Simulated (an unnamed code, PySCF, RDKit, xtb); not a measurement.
# Solving CH3BBrMg, step by step, part 2 of 2

Given the formula CH3BBrMg (odd number of electrons) and nothing else, which arrangement of the atoms is the most stable in the gas at 298.15 K, and what are its properties?

xtb, the unnamed code and PySCF; isolated molecules. Earlier steps stand in the parts before.

### Step 9. Thermal terms of the finalists

At 298.15 K and 1 atm, ideal gas, rigid rotor and harmonic oscillator:

| label | SMILES | spin | point group | lowest mode (cm⁻¹) | zero-point (kcal/mol) | G − E (kcal/mol) |
| --- | --- | --- | --- | --- | --- | --- |
| c821a | [BH]1[CH2][Mg][Br]1 ‡ | doublet | C1 | 144 | 24.5 | 4.9 |
| c101ar | [Br][Mg]1[BH][CH2]1 ‡ | doublet | C1 | 84 | 23.0 | 2.7 |
| c810b | [Br][Mg]1[BH2][CH]1 ‡ | doublet | C1 | 93 | 21.6 | 1.3 |

Chiral structures get −RT ln 2 for their mirror image.

‡ marks the bonded skeleton alone, with all bonds drawn single: no Lewis structure was assigned that passes a check against the bond lengths.

### Step 10. Energies at the top level

Each finalist gets a single point at CCSD(T)/def2-SVP + MP2/def2-TZVPP - MP2/def2-SVP.

c821a, CCSD(T)/def2-SVP:

Contents of input.yaml:

```yaml
crystal:
  periodic: [false, false, false]
  atoms:
    - {symbol: C, position_ang: [0.854470, -1.478334, 1.620269]}
    - {symbol: B, position_ang: [2.059949, -0.880988, 1.036492]}
    - {symbol: Br, position_ang: [3.104314, 0.380962, 2.256728]}
    - {symbol: Mg, position_ang: [0.344173, 0.649063, 2.216061]}
    - {symbol: H, position_ang: [0.184178, -2.099194, 1.013363]}
    - {symbol: H, position_ang: [0.771638, -1.679082, 2.703369]}
    - {symbol: H, position_ang: [2.446784, -0.832257, -0.101089]}
basis:
  gaussian:
    orbitals: def2-SVP
magnetization:
  spin_polarized: true
  initial_magnetization: 1
correlation:
  method: ccsd_t
  frozen_orbitals: {C: 1, H: 0, Mg: 1, Br: 9, B: 1}
scf:
  omitted_lower_state_checks: [cluster_reference]
```

Started as:

```bash
$ dft run input.yaml --threads 2 --pin off --max-ram 4350MiB --events-out events.jsonl --progress --plain --runs-dir runs
```

The program printed, shortened:

```text
Warning: RAYON_NUM_THREADS=2 ignored (pool sized by the plan → 2); use --threads N
Functional definition: HF
  name "HF"
[...]
894 factors; integrals over basis functions are off by at most 1.1e-3 eV
[...]
mean field -77169.26005874 eV, -2835.9179999554 hartree, gradient 4.4e-6 eV, S^2 0.751466; 1 other end points of the search recorded, 0 dependent functions left out
12 core orbitals not correlated: weight in the atoms' cores, before any rotation towards them, 1.000 or more for the frozen orbitals, at most 0.000 for the correlated occupied ones
reference -77169.26005874 eV, -2835.9179999554 hartree; 19, 18 occupied and 62, 63 virtual orbitals, 894 factors
second order -13.21320599 eV of doubles, -0.00000000 eV of singles
cycle   1  -13.50186453 eV  change   -2.9e-1 eV  update   8.1e-2
[...]
cycle  10  -13.88670729 eV  change   -6.3e-6 eV  update   2.4e-5
perturbative correction -0.43714790 eV, -0.0160648892 hartree
Total energy: -77183.58391393 eV, -2836.4443919247 hartree
Checks for a lower state left out: cluster_reference
```

Run time: 31 s. Hardware: 2 threads of Arm Neoverse V1, shared host; peak memory 0.78 GiB.

### Step 11. c821a at MP2/def2-TZVPP

Edit input.yaml of step 10 so:

```diff
@@ -11,11 +11,4 @@
 basis:
-  gaussian:
-    orbitals: def2-SVP
-magnetization:
-  spin_polarized: true
-  initial_magnetization: 1
-correlation:
-  method: ccsd_t
-  frozen_orbitals: {C: 1, H: 0, Mg: 1, Br: 9, B: 1}
-scf:
-  omitted_lower_state_checks: [cluster_reference]
+  gaussian: {orbitals: def2-TZVPP}
+magnetization: {spin_polarized: true, initial_magnetization: 1}
+correlation: {method: mp2, frozen_orbitals: {C: 1, H: 0, Mg: 1, Br: 9, B: 1}}
```

Started as:

```bash
$ dft run input.yaml --threads 2 --pin off --max-ram 4350MiB --events-out events.jsonl --progress --plain --runs-dir runs
```

The program printed:

```text
Warning: RAYON_NUM_THREADS=2 ignored (pool sized by the plan → 2); use --threads N
Functional definition: HF
  name "HF"
  exchange = exact_x
  correlation = 0
1215 factors; integrals over basis functions are off by at most 1.1e-3 eV
mean field evaluation 1: about -77178.4119 eV, gradient 2.2e1 eV
mean field evaluation 2: about -77178.4152 eV, gradient 2.2e1 eV
mean field evaluation 4: about -77181.5980 eV, gradient 2.5e0 eV
mean field evaluation 8: about -77181.7165 eV, gradient 1.7e-1 eV
mean field evaluation 16: about -77180.8512 eV, gradient 6.6e0 eV
mean field -77181.71776458 eV, -2836.3758122011 hartree, gradient 2.5e-6 eV, S^2 0.751685; 1 other end points of the search recorded, 0 dependent functions left out
12 core orbitals not correlated: weight in the atoms' cores, before any rotation towards them, 1.000 or more for the frozen orbitals, at most 0.000 for the correlated occupied ones
reference -77181.71776458 eV, -2836.3758122011 hartree; 19, 18 occupied and 153, 154 virtual orbitals, 1215 factors
second order -20.11289734 eV of doubles, -0.00000000 eV of singles
Total energy: -77201.83066192 eV, -2837.1149475454 hartree
```

Wall time 7.8 s (2 threads of Arm Neoverse V1, shared host).

### Step 12. c101ar at CCSD(T)/def2-SVP

Contents of input.yaml:

```yaml
crystal:
  periodic: [false, false, false]
  atoms:
    - {symbol: C, position_ang: [-0.410815, -0.356406, 2.008340]}
    - {symbol: B, position_ang: [0.175128, -1.301214, 2.951829]}
    - {symbol: Br, position_ang: [2.348766, 2.760845, 3.650180]}
    - {symbol: Mg, position_ang: [1.158749, 0.795530, 3.125296]}
    - {symbol: H, position_ang: [0.730447, -2.368354, 2.923369]}
    - {symbol: H, position_ang: [-0.472994, -0.564732, 0.926446]}
    - {symbol: H, position_ang: [-1.056745, 0.493743, 2.298391]}
basis:
  gaussian:
    orbitals: def2-SVP
magnetization:
  spin_polarized: true
  initial_magnetization: 1
correlation:
  method: ccsd_t
  frozen_orbitals: {C: 1, H: 0, Mg: 1, Br: 9, B: 1}
scf:
  omitted_lower_state_checks: [cluster_reference]
```

Started as:

```bash
$ dft run input.yaml --threads 2 --pin off --max-ram 4350MiB --events-out events.jsonl --progress --plain --runs-dir runs
```

The program printed, shortened:

```text
Warning: RAYON_NUM_THREADS=2 ignored (pool sized by the plan → 2); use --threads N
Functional definition: HF
  name "HF"
[...]
898 factors; integrals over basis functions are off by at most 1.3e-3 eV
[...]
mean field -77169.07455266 eV, -2835.9111827328 hartree, gradient 3.5e-6 eV, S^2 0.764075; 2 other end points of the search recorded, 0 dependent functions left out
12 core orbitals not correlated: weight in the atoms' cores, before any rotation towards them, 1.000 or more for the frozen orbitals, at most 0.000 for the correlated occupied ones
reference -77169.07455266 eV, -2835.9111827328 hartree; 19, 18 occupied and 62, 63 virtual orbitals, 898 factors
second order -13.02769986 eV of doubles, -0.00000000 eV of singles
cycle   1  -13.43576872 eV  change   -4.1e-1 eV  update   7.7e-2
[...]
cycle  10  -13.81919468 eV  change    3.0e-5 eV  update   3.6e-5
perturbative correction -0.40206665 eV, -0.0147756768 hartree
Total energy: -77183.29581398 eV, -2836.4338044470 hartree
Checks for a lower state left out: cluster_reference
```

Wall time 30 s (2 threads of Arm Neoverse V1, shared host); peak memory 0.78 GiB.

### Step 13. The ranking

Energies in kcal/mol from c821a; G adds the thermal terms to the CCSD(T)/def2-SVP + MP2/def2-TZVPP - MP2/def2-SVP energy.

| label | SMILES | spin | r2SCAN-D4/def2-SVP, relaxed | HF/def2-SVP | MP2/def2-SVP | CCSD(T)/def2-SVP + MP2/def2-TZVPP - MP2/def2-SVP | G | share at equilibrium | T1 |
| --- | --- | --- | --- | --- | --- | --- | --- | --- | --- |
| c821a | [BH]1[CH2][Mg][Br]1 ‡ | doublet | 0.0 | 0.0 | 0.0 | 0.0 | 0.0 | 100.0 % | 0.011 |
| c101ar | [Br][Mg]1[BH][CH2]1 ‡ | doublet | 6.3 | 4.3 | 8.6 | 8.9 | 6.7 | < 0.1 % | 0.010 |
| c810b | [Br][Mg]1[BH2][CH]1 ‡ | doublet | 11.9 | 6.7 | 17.0 | 14.4 | 10.7 | < 0.1 % | 0.015 |

‡ marks the bonded skeleton alone, with all bonds drawn single: no Lewis structure was assigned that passes a check against the bond lengths.

Lowest found: c821a, `[BH]1[CH2][Mg][Br]1` ‡, a doublet of point group C1. Bond lengths: C1–B2 1.467 Å, B2–Br3 2.043 Å, C1–Mg4 2.267 Å, Br3–Mg4 2.773 Å, C1–H5 1.097 Å, C1–H6 1.105 Å, B2–H7 1.203 Å. Some angles: C1–B2–Br3 115.7°, B2–C1–Mg4 84.7°, B2–Br3–Mg4 62.7°, C1–Mg4–Br3 71.9°, C1–B2–H7 131.1°, Br3–B2–H7 112.1°, B2–C1–H5 120.8°, B2–C1–H6 121.7°, Mg4–C1–H5 122.6°, Mg4–C1–H6 84.0°.

```xyz
7

C     0.8545   -1.4783    1.6203
B     2.0599   -0.8810    1.0365
Br    3.1043    0.3810    2.2567
Mg    0.3442    0.6491    2.2161
H     0.1842   -2.0992    1.0134
H     0.7716   -1.6791    2.7034
H     2.4468   -0.8323   -0.1011
```

‡ marks the bonded skeleton alone, with all bonds drawn single: no Lewis structure was assigned that passes a check against the bond lengths.

### Step 14. Density, orbitals and dipole (PBE0/def2-TZVPD)

Contents of input.yaml:

```yaml
crystal:
  periodic: [false, false, false]
  atoms:
    - {symbol: C, position_ang: [0.854470, -1.478334, 1.620269]}
    - {symbol: B, position_ang: [2.059949, -0.880988, 1.036492]}
    - {symbol: Br, position_ang: [3.104314, 0.380962, 2.256728]}
    - {symbol: Mg, position_ang: [0.344173, 0.649063, 2.216061]}
    - {symbol: H, position_ang: [0.184178, -2.099194, 1.013363]}
    - {symbol: H, position_ang: [0.771638, -1.679082, 2.703369]}
    - {symbol: H, position_ang: [2.446784, -0.832257, -0.101089]}
basis:
  gaussian:
    orbitals: def2-TZVPD
magnetization:
  spin_polarized: true
  initial_magnetization: 1
hamiltonian:
  xc: {name: PBE0}
output:
  forces: true
  orbitals: {seedname: orbitals}
```

Started as:

```bash
$ dft run input.yaml --threads 2 --pin off --max-ram 4350MiB --events-out events.jsonl --progress --plain --runs-dir runs
```

The program printed, shortened:

```text
Warning: RAYON_NUM_THREADS=2 ignored (pool sized by the plan → 2); use --threads N
Functional definition: PBE0
  name "PBE0"
[...]
1272 factors; their error is unknown
[...]
mean field -77240.88887523 eV, -2838.5503104100 hartree, gradient 5.3e-5 eV, S^2 0.751104; 0 other end points of the search recorded, 0 dependent functions left out
[...]
reference -77240.88891939 eV, -2838.5503120327 hartree; 31, 30 occupied and 162, 163 virtual orbitals, 1272 factors
Total energy: -77240.88891939 eV, -2838.5503120327 hartree
Atom 0 at     0.854470    -1.478334     1.620269 Å, force     0.103696    -0.050460    -0.012801 eV/Å
Atom 1 at     2.059949    -0.880988     1.036492 Å, force    -0.162403     0.010797    -0.030162 eV/Å
Atom 2 at     3.104314     0.380962     2.256728 Å, force    -0.128077    -0.102784    -0.086341 eV/Å
Atom 3 at     0.344173     0.649063     2.216061 Å, force     0.088157    -0.135703    -0.053077 eV/Å
Atom 4 at     0.184178    -2.099194     1.013363 Å, force     0.193921     0.223807     0.203483 eV/Å
Atom 5 at     0.771638    -1.679082     2.703369 Å, force     0.013096     0.076522    -0.311858 eV/Å
Atom 6 at     2.446784    -0.832257    -0.101089 Å, force    -0.108390    -0.022180     0.290756 eV/Å
Dipole moment:    -0.323404     0.084710     0.076965 e Å
```

Wall time 11 s (2 threads of Arm Neoverse V1, shared host); peak memory 0.68 GiB.

### Step 15. Frequencies after a tight-binding relaxation (GFN2-xTB)

Contents of start.xyz:

```xyz
7
c821a
C      0.854470    -1.478334     1.620269
B      2.059949    -0.880988     1.036492
Br     3.104314     0.380962     2.256728
Mg     0.344173     0.649063     2.216061
H      0.184178    -2.099194     1.013363
H      0.771638    -1.679082     2.703369
H      2.446784    -0.832257    -0.101089
```

Started as:

```bash
$ xtb start.xyz --gfn 2 --ohess tight --uhf 1
```

The program printed, shortened:

```text
* xtb version 6.7.1
[...]
          :  # basis functions                  31          :
[...]
          :  # electrons                        19          :
[...]
          :  Hamiltonian                  GFN2-xTB          :
[...]
          :  net charge                          0          :
          :  unpaired electrons                  1          :
[...]
   *** convergence criteria satisfied after 17 iterations ***
[...]
   *** GEOMETRY OPTIMIZATION CONVERGED AFTER 9 ITERATIONS ***
[...]
   *** convergence criteria satisfied after 3 iterations ***
[...]
         ::                     SUMMARY                     ::
         :::::::::::::::::::::::::::::::::::::::::::::::::::::
         :: total energy              -9.525171899541 Eh    ::
         :: gradient norm              0.000079780030 Eh/a0 ::
         :: HOMO-LUMO gap              3.246492792227 eV    ::
         ::.................................................::
         :: SCC energy                -9.602131504029 Eh    ::
         :: -> isotropic ES            0.046609422602 Eh    ::
         :: -> anisotropic ES          0.000441060999 Eh    ::
         :: -> anisotropic XC         -0.009684106354 Eh    ::
         :: -> dispersion             -0.004203679909 Eh    ::
         :: repulsion energy           0.076959604488 Eh    ::
         :: add. restraining           0.000000000000 Eh    ::
         :: total charge               0.000000000000 e     ::
         :::::::::::::::::::::::::::::::::::::::::::::::::::::
[...]
        10        1.0000           -0.2996026              -8.1526 (HOMO)
        11                         -0.1802957              -4.9061 (LUMO)
[...]
     #   Z          covCN         q      C6AA      α(0)
     1   6          3.503    -0.241    27.277     7.742
     2   5          3.186     0.249    17.516     6.980
     3  35          1.536    -0.265   192.490    22.370
     4  12          1.867     0.352   108.266    24.286
     5   1          0.925     0.009     2.903     2.665
     6   1          0.934     0.020     2.727     2.582
     7   1          0.937    -0.124     6.498     3.985
[...]
          | TOTAL ENERGY               -9.525171899548 Eh   |
          | TOTAL ENTHALPY             -9.480820823050 Eh   |
          | TOTAL FREE ENERGY          -9.517712774139 Eh   |
          | GRADIENT NORM               0.000079836709 Eh/α |
[...]
```

### Step 16. Electronic excitations (TD-CAM-B3LYP/def2-SVPD)

Contents of calc.py:

```python
from pyscf import gto, dft, tdscf

mol = gto.M(
    atom=[
    ('C', (0.854470, -1.478334, 1.620269)),
    ('B', (2.059949, -0.880988, 1.036492)),
    ('Br', (3.104314, 0.380962, 2.256728)),
    ('Mg', (0.344173, 0.649063, 2.216061)),
    ('H', (0.184178, -2.099194, 1.013363)),
    ('H', (0.771638, -1.679082, 2.703369)),
    ('H', (2.446784, -0.832257, -0.101089)),
],
    max_memory=3100,
    basis='def2-svpd',
    verbose=3,
    spin=1,
)

mf = dft.UKS(mol, xc='cam-b3lyp')
mf = mf.density_fit(auxbasis='def2-universal-jkfit')
mf.grids.level = 2
mf.max_cycle = 100
mf.kernel()
if not mf.converged:
    mf = mf.newton().run(mf.mo_coeff, mf.mo_occ)

e_tot = mf.e_tot
print('E = %.10f Eh' % e_tot)

td = mf.TDA()
td.nstates = 5
td.kernel()
td.analyze()
roots = td.e * 27.211386
osc = td.oscillator_strength()
print('state   eV      nm      f')
for i, (w, f) in enumerate(zip(roots, osc), 1):
    print('%3d %9.4f %8.1f %9.5f' % (i, w, 1239.842 / w, f))
```

Started as:

```bash
$ OMP_NUM_THREADS=2 python calc.py
```

The program printed:

```text
WARN: HOMO -0.150423108357995 >= LUMO -0.150423108357996

converged SCF energy = -2838.66630694196  <S^2> = 0.75127745  2S+1 = 2.001277
E = -2838.6663069420 Eh
Excitation energies (eV)
[2.73150701 3.39255687 3.70377749 3.97762018 4.44980084]

** Excitation energies and oscillator strengths **
state   eV      nm      f
  1    2.7315    453.9   0.08797
  2    3.3926    365.5   0.12881
  3    3.7038    334.8   0.01587
  4    3.9776    311.7   0.07521
  5    4.4498    278.6   0.31301
```

The roots found:

| excited state | energy (eV) | strength |
| --- | --- | --- |
| 1 | 2.732 | 0.0880 |
| 2 | 3.393 | 0.1288 |
| 3 | 3.704 | 0.0159 |
| 4 | 3.978 | 0.0752 |
| 5 | 4.450 | 0.3130 |

### Step 17. The cation at the same geometry (PBE0/def2-TZVPD)

Edit input.yaml of step 14 so:

```diff
@@ -11,11 +11,4 @@
 basis:
-  gaussian:
-    orbitals: def2-TZVPD
-magnetization:
-  spin_polarized: true
-  initial_magnetization: 1
-hamiltonian:
-  xc: {name: PBE0}
-output:
-  forces: true
-  orbitals: {seedname: orbitals}
+  gaussian: {orbitals: def2-TZVPD}
+total_charge: 1
+hamiltonian: {xc: {name: PBE0}}
```

Started as:

```bash
$ dft run input.yaml --threads 2 --pin off --max-ram 4350MiB --events-out events.jsonl --progress --plain --runs-dir runs
```

The program printed:

```text
Warning: RAYON_NUM_THREADS=2 ignored (pool sized by the plan → 2); use --threads N
Functional definition: PBE0
  name "PBE0"
  parameter a = 0.25
  parameter kappa = 0.804
  parameter beta = 0.06672455060314922
  exchange = (1 - a)*pbe_x(kappa = kappa, mu = beta*pi^2/3) + a*exact_x
  correlation = pbe_c(beta = beta)
1272 factors; their error is unknown
mean field evaluation 1: about -77218.3290 eV, gradient 7.6e1 eV
mean field evaluation 2: about -77158.8106 eV, gradient 1.3e2 eV
mean field evaluation 4: about -77233.2029 eV, gradient 1.2e1 eV
mean field evaluation 8: about -77233.5592 eV, gradient 8.1e-2 eV
mean field evaluation 16: about -77233.9042 eV, gradient 9.3e-5 eV
mean field -77233.90422926 eV, -2838.2936294046 hartree, gradient 2.0e-5 eV, S^2 0.000000; 0 other end points of the search recorded, 0 dependent functions left out
reference -77233.90428111 eV, -2838.2936313103 hartree; 30, 30 occupied and 163, 163 virtual orbitals, 1272 factors
Total energy: -77233.90428111 eV, -2838.2936313103 hartree
```

Run time: 4.5 s. Hardware: 2 threads of Arm Neoverse V1, shared host.

Difference from the parent: 6.98 eV. Only this spin of the product was run; a higher spin can lie lower.

### Step 18. The anion at the same geometry (PBE0/def2-TZVPD)

Contents of input.yaml:

```yaml
crystal:
  periodic: [false, false, false]
  atoms:
    - symbol: C
      position_ang: [0.854470, -1.478334, 1.620269]
    - symbol: B
      position_ang: [2.059949, -0.880988, 1.036492]
    - symbol: Br
      position_ang: [3.104314, 0.380962, 2.256728]
    - symbol: Mg
      position_ang: [0.344173, 0.649063, 2.216061]
    - symbol: H
      position_ang: [0.184178, -2.099194, 1.013363]
    - symbol: H
      position_ang: [0.771638, -1.679082, 2.703369]
    - symbol: H
      position_ang: [2.446784, -0.832257, -0.101089]
basis:
  gaussian: {orbitals: def2-TZVPD}
hamiltonian: {xc: pbe0}
total_charge: -1
scf: {lower_state_search: "off"}
```

Started as:

```bash
$ dft run input.yaml --threads 2 --pin off --max-ram 4350MiB --events-out events.jsonl --progress --plain --runs-dir runs
```

The program printed, shortened:

```text
Warning: RAYON_NUM_THREADS=2 ignored (pool sized by the plan → 2); use --threads N
Functional definition: PBE0
  name "PBE0"
[...]
1272 factors; their error is unknown
[...]
mean field -77241.91058498 eV, -2838.5878575506 hartree, gradient 8.5e-7 eV, S^2 0.000000; 0 other end points of the search recorded, 0 dependent functions left out
reference -77241.91062131 eV, -2838.5878588855 hartree; 31, 31 occupied and 162, 162 virtual orbitals, 1272 factors
Total energy: -77241.91062131 eV, -2838.5878588855 hartree
Checks for a lower state left out: stability, starts, cluster_reference, orbital_swaps, neighbouring_geometries, increment
```

Wall time 3 s (2 threads of Arm Neoverse V1, shared host).

Parent less the species with the added electron: 1.02 eV.

### Step 19. The quartet at the same geometry (PBE0/def2-TZVPD)

Contents of input.yaml:

```yaml
crystal:
  periodic: [false, false, false]
  atoms:
    - {symbol: C, position_ang: [0.854470, -1.478334, 1.620269]}
    - {symbol: B, position_ang: [2.059949, -0.880988, 1.036492]}
    - {symbol: Br, position_ang: [3.104314, 0.380962, 2.256728]}
    - {symbol: Mg, position_ang: [0.344173, 0.649063, 2.216061]}
    - {symbol: H, position_ang: [0.184178, -2.099194, 1.013363]}
    - {symbol: H, position_ang: [0.771638, -1.679082, 2.703369]}
    - {symbol: H, position_ang: [2.446784, -0.832257, -0.101089]}
basis:
  gaussian:
    orbitals: def2-TZVPD
magnetization:
  spin_polarized: true
  initial_magnetization: 3
hamiltonian:
  xc: {name: PBE0}
```

Started as:

```bash
$ dft run input.yaml --threads 2 --pin off --max-ram 4350MiB --events-out events.jsonl --progress --plain --runs-dir runs
```

The program printed:

```text
Warning: RAYON_NUM_THREADS=2 ignored (pool sized by the plan → 2); use --threads N
Functional definition: PBE0
  name "PBE0"
  parameter a = 0.25
  parameter kappa = 0.804
  parameter beta = 0.06672455060314922
  exchange = (1 - a)*pbe_x(kappa = kappa, mu = beta*pi^2/3) + a*exact_x
  correlation = pbe_c(beta = beta)
1272 factors; their error is unknown
mean field evaluation 1: about -77218.4585 eV, gradient 5.3e1 eV
mean field evaluation 2: about -77117.0556 eV, gradient 1.1e2 eV
mean field evaluation 4: about -77235.6591 eV, gradient 1.1e1 eV
mean field evaluation 8: about -77236.5369 eV, gradient 2.2e-1 eV
mean field evaluation 16: about -77236.8831 eV, gradient 3.6e-3 eV
mean field -77236.88308140 eV, -2838.4031002019 hartree, gradient 2.8e-5 eV, S^2 3.757287; 2 other end points of the search recorded, 0 dependent functions left out
reference -77236.88312824 eV, -2838.4031019232 hartree; 32, 29 occupied and 161, 164 virtual orbitals, 1272 factors
Total energy: -77236.88312824 eV, -2838.4031019232 hartree
```

Run time: 13 s. Hardware: 2 threads of Arm Neoverse V1, shared host; peak memory 0.71 GiB.

It lies 4.01 eV above the doublet.

### Step 20. Results

This closing draws on all 2 parts.

| quantity | value |
| --- | --- |
| lowest structure found | [BH]1[CH2][Mg][Br]1 ‡, doublet, C1 |
| next finalist | [Br][Mg]1[BH][CH2]1 ‡, doublet, 6.7 kcal/mol higher in G |
| share at equilibrium, among the finalists | 100.0 % |
| funnel | 72 starts, 26 minima at GFN2-xTB, 13 screening runs, 4 rescued, 4 relaxed, 3 ranked |
| harmonic wavenumbers, lowest and highest (r2SCAN-D4/def2-SVP) | 144 and 3187 cm⁻¹ |
| rotational constants, same geometry | 0.2215, 0.08621, 0.06609 cm⁻¹ |
| dipole moment (PBE0/def2-TZVPD) | 1.65 D |
| HOMO energy (highest over α and β) (PBE0/def2-TZVPD) | -5.14 eV |
| LUMO energy (lowest over α and β) (PBE0/def2-TZVPD) | -2.39 eV |
| lowest excitation (TD-CAM-B3LYP/def2-SVPD) | 2.73 eV (f = 0.088) |
| strongest of the states computed, same level | 4.45 eV (f = 0.313) |
| vertical ionisation energy (to the singlet cation) | 6.98 eV |
| vertical electron affinity | 1.02 eV |
| vertical quartet less doublet | +4.01 eV |

**Reading.** The search ends on `[BH]1[CH2][Mg][Br]1` ‡. The margin of 6.7 kcal/mol over the next finalist is beyond the usual error of the last level; it says nothing of structures that weren't ranked. r2SCAN-D4/def2-SVP, relaxed, HF/def2-SVP and MP2/def2-SVP already put its bonding pattern lowest among the structures in one piece. Lowest found is not proven lowest: the search is finite, and each finalist counts with one conformer. Patterns outside the rules of the enumeration were met only by chance.

‡ marks the bonded skeleton alone, with all bonds drawn single: no Lewis structure was assigned that passes a check against the bond lengths.
